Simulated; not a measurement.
# CO2 (CO2-III): the structure under pressure, part 3 of 4

The task, for CO2 (CO2-III): follow the structure under pressure.

DFT LDA, scalar-relativistic, plane waves, PAW. Earlier steps stand in the parts before.

## (4) Cell and atoms relaxed at 30 GPa

It takes the final geometry of step 3.

The input, input.yaml:

```yaml
crystal:
  lattice:
    - [2.1793688703, -2.0331656581, 0.0]
    - [2.1793688703, 2.0331656581, 0.0]
    - [0.0, 0.0, 5.6939118229]
  atoms:
    - { symbol: C, position: [0.0, 0.0, 0.0] }
    - { symbol: C, position: [0.5, 0.5, 0.5] }
    - { symbol: O, position: [0.7720418302, 0.2279581698, 0.1204091924] }
    - { symbol: O, position: [0.2279581698, 0.7720418302, 0.8795908076] }
    - { symbol: O, position: [0.7279581698, 0.2720418302, 0.6204091924] }
    - { symbol: O, position: [0.2720418302, 0.7279581698, 0.3795908076] }
scf:
  occupations: { method: fixed }
output:
  forces: true
  stress: true
  eigenvalues: true
hamiltonian:
  xc: lda
basis:
  ecutwfc: 600
kpoints:
  mp_grid: { grid: [6, 6, 5] }
relax:
  f_tol: 0.003
  max_steps: 60
  cell: { stress_tol: 0.03, p_target: 30 }
```

Run with:

```bash
$ dft run input.yaml --threads 3 --pin off --max-ram 8192MiB --backend cpu --events-out ev --progress --plain --runs-dir out
```

Standard output:

```text
Warning: RAYON_NUM_THREADS=3 ignored (pool sized by the plan → 3); use --threads N
Engine: dft, aarch64-unknown-linux-gnu
Pseudopotentials: kind: paw
Pseudopotential: C, paw, valence charge 4, recommended cutoff 420 eV (normal), C.paw
Pseudopotential: O, paw, valence charge 6, recommended cutoff 420 eV (normal), O.paw
Functional definition: SPW92
  exchange = slater_x
  correlation = pw_c
Crystal: 6 atoms, lattice volume = 50.460 Å³
Basis set: ecut = 600 eV, 1675 PW (Γ)
Bands: 22, of which v1, the nominal top of the filled ones, is band 16 counted from 1 (15 counted from 0)
Symmetry: 8 space group operations
Space group: Cmce (ITA 64), of the structure as read, at distance tolerance 3.7e-5 Å
k-points: 39 of 180
Non-local potential: C, projectors of the file, l = 0: 2, l = 1: 2, l = 2: 1
Non-local potential: O, projectors of the file, l = 0: 2, l = 1: 2, l = 2: 1
PAW form: soft (Blöchl's): semilocal exchange-correlation on the pseudo side does not see the compensation charge
PAW frozen core: C, regenerated for the run's functional, and the local potential with it (the file was generated under x = pbe(κ = 0.804, μ = 0.2195149727645171), c = pbe(β = 0.06672455060314922))
PAW frozen core: O, regenerated for the run's functional, and the local potential with it (the file was generated under x = pbe(κ = 0.804, μ = 0.2195149727645171), c = pbe(β = 0.06672455060314922))
PAW one-centre angular grid: C, 110 points (default); XC on 64 Gauss nodes
PAW one-centre angular grid: O, 110 points (default); XC on 64 Gauss nodes
Initial density: superposition of atomic densities (neutral atoms: chi_scale 0, normalization atom), corrected by the library's trained network
Initial wavefunctions: pseudopotential atomic-orbital guess
Functional: x = slater, c = lda
SCF iter   1: F=—  HF=-2703.184820 eV  |F-HF|=—  |Δ(HF+E_count)|=         —  Δρ=2.17e-2  dr2=1.73e-1  ethr=1.77e-3  ⟨swp⟩=4.3  Hψ=3606  notcnv=0  defer=110
preconditioner: auto → none  [insulator: Δε(μ)=4.868 eV  Ē_g=16.844 eV  n_scr=16 (ndim 8)  ℏωp=29.6 eV  f_vac=0.000  ε∞_Penn≈4.1]
SCF iter   2: F=—  HF=-2703.154358 eV  |F-HF|=—  |Δ(HF+E_count)|=   3.05e-2  Δρ=1.21e-2  dr2=5.27e-2  ethr=5.39e-4  ⟨swp⟩=2.0  Hψ=1806  notcnv=0  defer=144
SCF iter   3: F=—  HF=-2703.139908 eV  |F-HF|=—  |Δ(HF+E_count)|=   1.45e-2  Δρ=3.36e-3  dr2=2.10e-3  ethr=1.65e-4  ⟨swp⟩=2.0  Hψ=1481  notcnv=0  defer=152
SCF iter   4: F=—  HF=-2703.139515 eV  |F-HF|=—  |Δ(HF+E_count)|=   3.93e-4  Δρ=2.29e-4  dr2=8.83e-6  ethr=6.55e-6  ⟨swp⟩=3.0  Hψ=1440  notcnv=0  defer=156
SCF iter   5: F=—  HF=-2703.139515 eV  |F-HF|=—  |Δ(HF+E_count)|=   4.20e-7  Δρ=7.62e-5  dr2=6.87e-7  ethr=2.76e-8  ⟨swp⟩=2.2  Hψ=1354  notcnv=0  defer=61
SCF iter   6: F=-2703.139515 eV  HF=-2703.139515 eV  |F-HF|=5.78e-8  |Δ(HF+E_count)|=   2.91e-8  Δρ=1.50e-5  dr2=6.86e-8  ethr=3.13e-10  ⟨swp⟩=10.9  Hψ=4593  notcnv=0
SCF 1 converged in 6 iterations: F = -2703.139515 eV  dr2 = 6.86e-8
relax step   1: F+E_penalty+E_count = -2703.13951522 eV  Δ(F+E_penalty+E_count) = +0.000e0 eV  max|allowed force component| = 5.867e-4 eV/Å  Δτ_max = 0.0000 Å  P = +19.999 GPa  Ω = 50.460 Å³  (6 SCF iters, dr2 threshold 1.00e-7 eV, accepted)
Crystal: 6 atoms, lattice volume = 44.704 Å³
Basis set: ecut = 600 eV, 1507 PW (Γ)
Initial density: handed on by an earlier stage of this run
Initial wavefunctions: those handed on with the density
iter 1 solved again at ethr=3.69e-4 eV; its pass at ethr=3.10e-3 eV (dr2=1.18e-1 eV) is discarded
SCF iter   1: F=—  HF=-2702.176059 eV  |F-HF|=—  |Δ(HF+E_count)|=         —  Δρ=1.89e-2  dr2=1.14e-1  ethr=3.69e-4  ⟨swp⟩=1.7  Hψ=4374  notcnv=0  defer=83
preconditioner: auto → none  [insulator: Δε(μ)=4.415 eV  Ē_g=17.358 eV  n_scr=16 (ndim 8)  ℏωp=31.4 eV  f_vac=0.000  ε∞_Penn≈4.3]
SCF iter   2: F=—  HF=-2702.138875 eV  |F-HF|=—  |Δ(HF+E_count)|=   3.72e-2  Δρ=8.96e-3  dr2=1.57e-2  ethr=3.56e-4  ⟨swp⟩=2.0  Hψ=1488  notcnv=0  defer=150
SCF iter   3: F=—  HF=-2702.134832 eV  |F-HF|=—  |Δ(HF+E_count)|=   4.04e-3  Δρ=3.53e-3  dr2=3.18e-3  ethr=4.92e-5  ⟨swp⟩=2.0  Hψ=1485  notcnv=0  defer=153
SCF iter   4: F=—  HF=-2702.134104 eV  |F-HF|=—  |Δ(HF+E_count)|=   7.28e-4  Δρ=1.35e-3  dr2=3.38e-4  ethr=9.95e-6  ⟨swp⟩=2.6  Hψ=1394  notcnv=0  defer=155
SCF iter   5: F=—  HF=-2702.134031 eV  |F-HF|=—  |Δ(HF+E_count)|=   7.32e-5  Δρ=2.35e-4  dr2=9.50e-6  ethr=1.06e-6  ⟨swp⟩=2.3  Hψ=1330  notcnv=0  defer=65
SCF iter   6: F=-2702.134029 eV  HF=-2702.134029 eV  |F-HF|=4.13e-8  |Δ(HF+E_count)|=   1.11e-6  Δρ=2.39e-5  dr2=1.26e-7  ethr=1.87e-9  ⟨swp⟩=9.2  Hψ=5076  notcnv=0
SCF 2 converged in 6 iterations: F = -2702.134029 eV  dr2 = 1.26e-7
relax step   2: F+E_penalty+E_count = -2702.13402937 eV  Δ(F+E_penalty+E_count) = +1.005e0 eV  max|allowed force component| = 6.289e-2 eV/Å  Δτ_max = 0.0385 Å  P = +37.522 GPa  Ω = 44.704 Å³  energy of the carried Pulay correction = +1.705e-3 eV  (6 SCF iters, dr2 threshold 6.00e-7 eV, accepted)
Crystal: 6 atoms, lattice volume = 47.070 Å³
Basis set: ecut = 600 eV, 1569 PW (Γ)
iter 1 solved again at ethr=8.49e-5 eV; its pass at ethr=3.10e-3 eV (dr2=2.72e-2 eV) is discarded
SCF iter   1: F=—  HF=-2702.635071 eV  |F-HF|=—  |Δ(HF+E_count)|=         —  Δρ=8.48e-3  dr2=2.55e-2  ethr=8.49e-5  ⟨swp⟩=1.8  Hψ=4345  notcnv=0  defer=68
preconditioner: auto → none  [insulator: Δε(μ)=4.583 eV  Ē_g=17.105 eV  n_scr=16 (ndim 8)  ℏωp=30.6 eV  f_vac=0.000  ε∞_Penn≈4.2]
SCF iter   2: F=—  HF=-2702.627085 eV  |F-HF|=—  |Δ(HF+E_count)|=   7.99e-3  Δρ=4.13e-3  dr2=3.72e-3  ethr=7.95e-5  ⟨swp⟩=2.0  Hψ=1485  notcnv=0  defer=153
SCF iter   3: F=—  HF=-2702.626141 eV  |F-HF|=—  |Δ(HF+E_count)|=   9.44e-4  Δρ=1.56e-3  dr2=6.92e-4  ethr=1.16e-5  ⟨swp⟩=2.0  Hψ=1482  notcnv=0  defer=156
SCF iter   4: F=—  HF=-2702.625999 eV  |F-HF|=—  |Δ(HF+E_count)|=   1.42e-4  Δρ=6.79e-4  dr2=1.19e-4  ethr=2.16e-6  ⟨swp⟩=1.8  Hψ=1103  notcnv=0  defer=62
SCF iter   5: F=—  HF=-2702.625973 eV  |F-HF|=—  |Δ(HF+E_count)|=   2.61e-5  Δρ=1.48e-4  dr2=4.94e-6  ethr=3.72e-7  ⟨swp⟩=2.4  Hψ=1395  notcnv=0  defer=62
SCF iter   6: F=-2702.625972 eV  HF=-2702.625972 eV  |F-HF|=8.32e-8  |Δ(HF+E_count)|=   9.20e-7  Δρ=2.08e-5  dr2=1.49e-7  ethr=1.87e-9  ⟨swp⟩=9.7  Hψ=4512  notcnv=0
SCF 3 converged in 6 iterations: F = -2702.625972 eV  dr2 = 1.49e-7
relax step   3: F+E_penalty+E_count = -2702.62597234 eV  Δ(F+E_penalty+E_count) = -4.919e-1 eV  max|allowed force component| = 2.136e-2 eV/Å  Δτ_max = 0.0163 Å  P = +29.079 GPa  Ω = 47.070 Å³  energy of the carried Pulay correction = +9.806e-4 eV  (6 SCF iters, dr2 threshold 6.00e-7 eV, accepted)
Crystal: 6 atoms, lattice volume = 47.006 Å³
iter 1 solved again at ethr=7.94e-6 eV; its pass at ethr=3.10e-3 eV (dr2=2.54e-3 eV) is discarded
SCF iter   1: F=—  HF=-2702.608871 eV  |F-HF|=—  |Δ(HF+E_count)|=         —  Δρ=3.05e-3  dr2=2.79e-3  ethr=7.94e-6  ⟨swp⟩=2.2  Hψ=3812  notcnv=0  defer=149
preconditioner: auto → none  [insulator: Δε(μ)=4.787 eV  Ē_g=17.259 eV  n_scr=16 (ndim 8)  ℏωp=30.6 eV  f_vac=0.000  ε∞_Penn≈4.2]
SCF iter   2: F=—  HF=-2702.607692 eV  |F-HF|=—  |Δ(HF+E_count)|=   1.18e-3  Δρ=8.60e-4  dr2=1.18e-4  ethr=7.94e-6  ⟨swp⟩=2.1  Hψ=1484  notcnv=0  defer=156
SCF iter   3: F=—  HF=-2702.607663 eV  |F-HF|=—  |Δ(HF+E_count)|=   2.88e-5  Δρ=2.48e-4  dr2=6.57e-6  ethr=3.70e-7  ⟨swp⟩=2.0  Hψ=1370  notcnv=0  defer=63
SCF iter   4: F=-2702.607664 eV  HF=-2702.607664 eV  |F-HF|=4.27e-7  |Δ(HF+E_count)|=   1.63e-6  Δρ=4.26e-5  dr2=5.23e-7  ethr=1.87e-9  ⟨swp⟩=9.7  Hψ=4628  notcnv=0
SCF 4 converged in 4 iterations: F = -2702.607664 eV  dr2 = 5.23e-7
relax step   4: F+E_penalty+E_count = -2702.60766392 eV  Δ(F+E_penalty+E_count) = +1.831e-2 eV  max|allowed force component| = 4.937e-1 eV/Å  Δτ_max = 0.0057 Å  P = +32.256 GPa  Ω = 47.006 Å³  energy of the carried Pulay correction = +1.004e-3 eV  (4 SCF iters, dr2 threshold 6.00e-7 eV, rejected (line search))
Crystal: 6 atoms, lattice volume = 46.892 Å³
iter 1 solved again at ethr=5.12e-6 eV; its pass at ethr=3.10e-3 eV (dr2=1.64e-3 eV) is discarded
SCF iter   1: F=—  HF=-2702.594158 eV  |F-HF|=—  |Δ(HF+E_count)|=         —  Δρ=2.62e-3  dr2=1.94e-3  ethr=5.12e-6  ⟨swp⟩=2.5  Hψ=4061  notcnv=0  defer=148
preconditioner: auto → none  [insulator: Δε(μ)=4.622 eV  Ē_g=17.151 eV  n_scr=16 (ndim 8)  ℏωp=30.7 eV  f_vac=0.000  ε∞_Penn≈4.2]
SCF iter   2: F=—  HF=-2702.593384 eV  |F-HF|=—  |Δ(HF+E_count)|=   7.74e-4  Δρ=8.27e-4  dr2=9.96e-5  ethr=5.12e-6  ⟨swp⟩=2.1  Hψ=1468  notcnv=0  defer=156
SCF iter   3: F=—  HF=-2702.593368 eV  |F-HF|=—  |Δ(HF+E_count)|=   1.59e-5  Δρ=3.19e-4  dr2=2.19e-5  ethr=3.11e-7  ⟨swp⟩=2.0  Hψ=1409  notcnv=0  defer=68
SCF iter   4: F=—  HF=-2702.593362 eV  |F-HF|=—  |Δ(HF+E_count)|=   5.61e-6  Δρ=1.35e-4  dr2=3.37e-6  ethr=6.84e-8  ⟨swp⟩=2.0  Hψ=1402  notcnv=0  defer=62
SCF iter   5: F=—  HF=-2702.593361 eV  |F-HF|=—  |Δ(HF+E_count)|=   8.18e-7  Δρ=2.78e-5  dr2=9.41e-8  ethr=1.05e-8  ⟨swp⟩=2.6  Hψ=1439  notcnv=0  defer=62
SCF iter   6: F=—  HF=-2702.593361 eV  |F-HF|=—  |Δ(HF+E_count)|=   4.00e-8  Δρ=4.44e-6  dr2=1.84e-9  ethr=2.94e-10  ⟨swp⟩=2.3  Hψ=1363  notcnv=0  defer=62
SCF iter   7: F=—  HF=-2702.593361 eV  |F-HF|=—  |Δ(HF+E_count)|=   2.01e-9  Δρ=4.30e-7  dr2=2.26e-11  ethr=5.75e-12  ⟨swp⟩=2.6  Hψ=1376  notcnv=0  defer=62
SCF iter   8: F=-2702.593361 eV  HF=-2702.593361 eV  |F-HF|=9.09e-13  |Δ(HF+E_count)|=  1.09e-11  Δρ=4.25e-8  dr2=2.72e-13  ethr=1.00e-12  ⟨swp⟩=10.7  Hψ=4867  notcnv=0
SCF 5 converged in 8 iterations: F = -2702.593361 eV  dr2 = 2.72e-13
relax step   5: F+E_penalty+E_count = -2702.59336132 eV  Δ(F+E_penalty+E_count) = +3.261e-2 eV  max|allowed force component| = 2.782e-3 eV/Å  Δτ_max = 0.0009 Å  P = +29.795 GPa  Ω = 46.892 Å³  energy of the carried Pulay correction = +1.034e-3 eV  (8 SCF iters, accepted)
Crystal: 6 atoms, lattice volume = 46.821 Å³
iter 1 solved again at ethr=1.34e-7 eV; its pass at ethr=3.10e-3 eV (dr2=4.29e-5 eV) is discarded
SCF iter   1: F=—  HF=-2702.580073 eV  |F-HF|=—  |Δ(HF+E_count)|=         —  Δρ=4.35e-4  dr2=4.19e-5  ethr=1.34e-7  ⟨swp⟩=3.0  Hψ=4262  notcnv=0  defer=156
preconditioner: auto → none  [insulator: Δε(μ)=4.630 eV  Ē_g=17.154 eV  n_scr=16 (ndim 8)  ℏωp=30.7 eV  f_vac=0.000  ε∞_Penn≈4.2]
SCF iter   2: F=—  HF=-2702.580061 eV  |F-HF|=—  |Δ(HF+E_count)|=   1.19e-5  Δρ=1.99e-4  dr2=5.99e-6  ethr=1.31e-7  ⟨swp⟩=2.5  Hψ=1385  notcnv=0  defer=156
SCF iter   3: F=—  HF=-2702.580061 eV  |F-HF|=—  |Δ(HF+E_count)|=   4.77e-7  Δρ=8.89e-5  dr2=2.44e-6  ethr=1.87e-8  ⟨swp⟩=2.0  Hψ=1361  notcnv=0  defer=156
SCF iter   4: F=-2702.580060 eV  HF=-2702.580060 eV  |F-HF|=2.41e-8  |Δ(HF+E_count)|=   5.68e-7  Δρ=2.45e-5  dr2=7.87e-8  ethr=7.00e-10  ⟨swp⟩=7.8  Hψ=4739  notcnv=0
SCF 6 converged in 4 iterations: F = -2702.580060 eV  dr2 = 7.87e-8
relax step   6: F+E_penalty+E_count = -2702.58005999 eV  Δ(F+E_penalty+E_count) = +1.330e-2 eV  max|allowed force component| = 1.360e-3 eV/Å  Δτ_max = 0.0009 Å  P = +30.008 GPa  Ω = 46.821 Å³  energy of the carried Pulay correction = +1.055e-3 eV  (4 SCF iters, dr2 threshold 2.24e-7 eV, accepted)
Crystal: 6 atoms, lattice volume = 46.820 Å³
iter 1 solved again at ethr=5.54e-9 eV; its pass at ethr=3.10e-3 eV (dr2=1.77e-6 eV) is discarded
SCF iter   1: F=—  HF=-2702.579954 eV  |F-HF|=—  |Δ(HF+E_count)|=         —  Δρ=1.20e-4  dr2=2.03e-6  ethr=5.54e-9  ⟨swp⟩=3.0  Hψ=4213  notcnv=0  defer=90
preconditioner: auto → none  [insulator: Δε(μ)=4.633 eV  Ē_g=17.153 eV  n_scr=16 (ndim 8)  ℏωp=30.7 eV  f_vac=0.000  ε∞_Penn≈4.2]
SCF iter   2: F=—  HF=-2702.579954 eV  |F-HF|=—  |Δ(HF+E_count)|=   2.54e-7  Δρ=5.75e-5  dr2=4.12e-7  ethr=5.54e-9  ⟨swp⟩=2.1  Hψ=1364  notcnv=0  defer=94
SCF iter   3: F=—  HF=-2702.579954 eV  |F-HF|=—  |Δ(HF+E_count)|=   1.95e-8  Δρ=2.05e-5  dr2=1.34e-7  ethr=1.29e-9  ⟨swp⟩=2.9  Hψ=1515  notcnv=0  defer=95
SCF iter   4: F=-2702.579954 eV  HF=-2702.579954 eV  |F-HF|=1.69e-9  |Δ(HF+E_count)|=   3.50e-8  Δρ=3.79e-6  dr2=2.86e-9  ethr=9.16e-12  ⟨swp⟩=7.0  Hψ=5055  notcnv=0
SCF 7 converged in 4 iterations: F = -2702.579954 eV  dr2 = 2.86e-9
relax step   7: F+E_penalty+E_count = -2702.57995412 eV  Δ(F+E_penalty+E_count) = +1.059e-4 eV  max|allowed force component| = 2.990e-4 eV/Å  Δτ_max = 0.0001 Å  P = +29.999 GPa  Ω = 46.820 Å³  energy of the carried Pulay correction = +1.056e-3 eV  (4 SCF iters, dr2 threshold 2.93e-9 eV, accepted)
Initial wavefunctions: pseudopotential atomic-orbital guess (no wavefunctions were taken with the density)
iter 1 solved again at ethr=2.22e-8 eV; its pass at ethr=3.10e-3 eV (dr2=7.10e-6 eV) is discarded
SCF iter   1: F=—  HF=-2702.578907 eV  |F-HF|=—  |Δ(HF+E_count)|=         —  Δρ=1.24e-4  dr2=5.20e-7  ethr=2.22e-8  ⟨swp⟩=4.2  Hψ=6330  notcnv=0  defer=149
preconditioner: auto → none  [insulator: Δε(μ)=4.633 eV  Ē_g=17.159 eV  n_scr=16 (ndim 8)  ℏωp=30.7 eV  f_vac=0.000  ε∞_Penn≈4.2]
SCF iter   2: F=—  HF=-2702.578906 eV  |F-HF|=—  |Δ(HF+E_count)|=   1.27e-6  Δρ=6.18e-5  dr2=1.31e-7  ethr=1.62e-9  ⟨swp⟩=2.0  Hψ=1005  notcnv=0  defer=111
SCF iter   3: F=—  HF=-2702.578906 eV  |F-HF|=—  |Δ(HF+E_count)|=   1.88e-7  Δρ=1.43e-5  dr2=7.27e-8  ethr=4.10e-10  ⟨swp⟩=2.8  Hψ=1637  notcnv=0  defer=111
SCF iter   4: F=—  HF=-2702.578906 eV  |F-HF|=—  |Δ(HF+E_count)|=   1.95e-8  Δρ=1.05e-6  dr2=1.14e-10  ethr=2.27e-10  ⟨swp⟩=2.6  Hψ=1531  notcnv=0  defer=111
SCF iter   5: F=-2702.578906 eV  HF=-2702.578906 eV  |F-HF|=1.36e-11  |Δ(HF+E_count)|=  1.12e-10  Δρ=2.05e-7  dr2=1.65e-11  ethr=1.00e-12  ⟨swp⟩=12.9  Hψ=5504  notcnv=0
SCF 8 converged in 5 iterations: F = -2702.578906 eV  dr2 = 1.65e-11
relax step   8: F+E_penalty+E_count = -2702.57890610 eV  Δ(F+E_penalty+E_count) = +1.048e-3 eV  max|allowed force component| = 1.224e-3 eV/Å  Δτ_max = 0.0000 Å  P = +30.005 GPa  Ω = 46.820 Å³  stress off target by 1.09e-2 GPa  SCF on the basis re-selected at this cell (its energy is not comparable with the rows above)  (5 SCF iters)
basis re-selected at this cell: Δ(F+E_penalty+E_count) = +1.048e-3 eV, ΔP = +0.006 GPa vs the last step (what re-selecting the basis moved, of the pressure what is left beyond the Pulay correction that the steps carried, after the strain that the cell walked since its last selection, with what the two solves' SCF thresholds leave and, on support functions, any second-order correction that the steps lacked; it is no measure of the basis error at this ecutwfc). The dense FFT grid was sized anew with the basis: this SCF ran on 24×24×45 points, the steps before it on 24×24×48, so part of this shift can come from that change (see relax.cell in the input reference). This SCF's stress stands 1.09e-2 GPa from its target on what of the cell is left free (relax.cell.stress_tol is 3.00e-2 GPa) and its largest allowed force component is 1.22e-3 eV/Å (relax.f_tol is 3.00e-3 eV/Å): within both
SCF converged after 5 iterations
Free energy (F): -2702.578906 eV
Harris-Foulkes:  -2702.578906 eV  (|F-HF|=1.36e-11)
Internal energy: -2702.578906 eV  (E = F + TS)
E sigma→0 (E₀):  -2702.578906 eV
Fermi energy:    4.730361 eV
--- Per-component energies (eV) ---
  E_band       = -120.333068
  E_kinetic    = 882.960751
  E_local      = -1602.698074  (includes V_loc(G=0)·N_el)
  E_nonlocal   = 264.204815
  E_hartree    = 493.568746
  E_xc         = -380.475628
  E_vxc        = -485.050104  (∫ρ·V_xc dr)
  E_paw        = -776.021545  (= ΣΔE_a)
  E_vpaw       = -166.890407  (= ΣTr[D̂ρ^β])
  E_aug_tail   = 0.002470  (compensation charges beyond the density's cutoff)
  E_ewald      = -1584.633792
  E_core_change = 0.513351  (= ΣΔE_core)
  E_smearing   = -0.000000  (= −TS)
  E_closure    = -0.000000  (closes the sum)
  Σ components = -2702.578906   (vs F -2702.578906, Δ=0.00e0)
--- Forces (eV/Å), atoms counted from 1 ---
  atom   1  C      0.00000000     0.00000000     0.00000000
  atom   2  C     -0.00000000     0.00000000     0.00000000
  atom   3  O      0.00000000     0.00122410     0.00073373
  atom   4  O      0.00000000    -0.00122410    -0.00073373
  atom   5  O      0.00000000    -0.00122410     0.00073373
  atom   6  O      0.00000000     0.00122410    -0.00073373
  max |Σ_I F_I| component: 4.16e-17 eV/Å
--- Stress (GPa, compression-positive) ---
       29.994374       0.000000       0.000000
        0.000000      30.010859       0.000000
        0.000000       0.000000      30.009170
  P = ⅓ Tr σ = 30.0048 GPa (300.048 kbar)
--- Band table (eV; the first three rows and the last of 39) ---
  k-point 0: bands = ["-18.0496", "-17.0179", "-15.9161", "-15.2888", "-3.2840", "-1.4242", "-1.2407", "-0.2596", "1.2872", "1.5695", "1.5859", "1.7350", "1.9856", "1.9926", "2.8774", "3.2277", "9.3633", "10.5892", "11.0438", "12.5385", "13.7162", "15.8048"]
  k-point 1: bands = ["-17.9790", "-17.1733", "-15.7985", "-15.3202", "-3.1500", "-1.7014", "-1.1137", "-0.1767", "1.3070", "1.3509", "1.5240", "1.6126", "2.1076", "2.1728", "2.8955", "3.1178", "9.5234", "10.8378", "10.8753", "12.8831", "13.3961", "15.4594"]
  k-point 2: bands = ["-17.7783", "-17.4836", "-15.5882", "-15.4187", "-2.7752", "-2.2439", "-0.7634", "-0.3317", "1.2120", "1.3618", "1.3669", "1.4687", "2.4044", "2.4953", "2.7360", "2.8394", "9.9369", "10.4486", "11.5730", "12.5639", "13.7011", "14.6498"]
  k-point 38: bands = ["-16.2784", "-16.1604", "-15.9553", "-15.9125", "-3.2869", "-3.0441", "-2.9916", "-2.5976", "-0.8028", "-0.4876", "0.1571", "0.1855", "2.1275", "2.7237", "3.2011", "3.9585", "12.4896", "13.4172", "14.0389", "14.1789", "16.3242", "17.2915"]
--- Relaxed structure (7 steps of the walk, 6 accepted, 1 SCFs on fresh bases) ---
  F+E_penalty+E_count = -2702.57890610 eV   max|allowed force component| = 1.224e-3 eV/Å   (the final SCF, on the basis selected at the relaxed cell)
  cell:  # Å, volume = 46.8200 Å³
    - [2.110443447516248, -1.9837784912006151, 0.0]
    - [2.110443447516248, 1.9837784912006151, 0.0]
    - [0.0, 0.0, 5.5915756716503715]
  atoms:
    - { symbol: C, position: [-5.5267829808763284e-36, -5.5267829808763284e-36, 6.347142973102237e-21] }
    - { symbol: C, position: [0.5, 0.5, 0.5] }
    - { symbol: O, position: [0.767074305751744, 0.232925694248256, 0.1225075687907649] }
    - { symbol: O, position: [0.232925694248256, 0.767074305751744, 0.8774924312092349] }
    - { symbol: O, position: [0.7329256942482559, 0.26707430575174407, 0.6225075687907649] }
    - { symbol: O, position: [0.26707430575174407, 0.7329256942482559, 0.37749243120923526] }
```

It took 11 s on 3 threads of Arm Neoverse V1, shared host; peak memory 0.37 GiB.

Step by step:

| step | E - E(step 1) (eV/cell) | largest force component (eV/Å) | pressure (GPa) | volume (Å³) |
| --- | --- | --- | --- | --- |
| 1 | 0.0000 | 0.0006 | 20.00 | 50.46 |
| 2 | 1.0055 | 0.0629 | 37.52 | 44.70 |
| 3 | 0.5135 | 0.0214 | 29.08 | 47.07 |
| 4 | 0.5319 | 0.4937 | 32.26 | 47.01 |
| 5 | 0.5462 | 0.0028 | 29.79 | 46.89 |
| 6 | 0.5595 | 0.0014 | 30.01 | 46.82 |
| 7 | 0.5596 | 0.0003 | 30.00 | 46.82 |
| 8 | 0.5606 | 0.0012 | 30.00 | 46.82 |

Step 1 is the start. Step 8 repeats the geometry before it on a plane-wave basis chosen anew for that cell, so its energy need not be comparable with the rows above. Step 4 was tried and not accepted.

Lengths and angles in the start's conventional setting:

«Before» is this run's own start.

|  | before | after | change |
| --- | --- | --- | --- |
| a (Å) | 4.359 | 4.221 | -3.2 % |
| b (Å) | 4.066 | 3.968 | -2.4 % |
| c (Å) | 5.694 | 5.592 | -1.8 % |
| volume (Å³/atom) | 8.41 | 7.80 | -7.2 % |
| shortest distance (Å) | 1.153 | 1.150 | -0.2 % |
| space group (0.01 Å) | Cmce | Cmce | same |

The run keeps the 8 symmetry operations of the start, so it could not have lowered the symmetry.

[end of part 3 of 4]
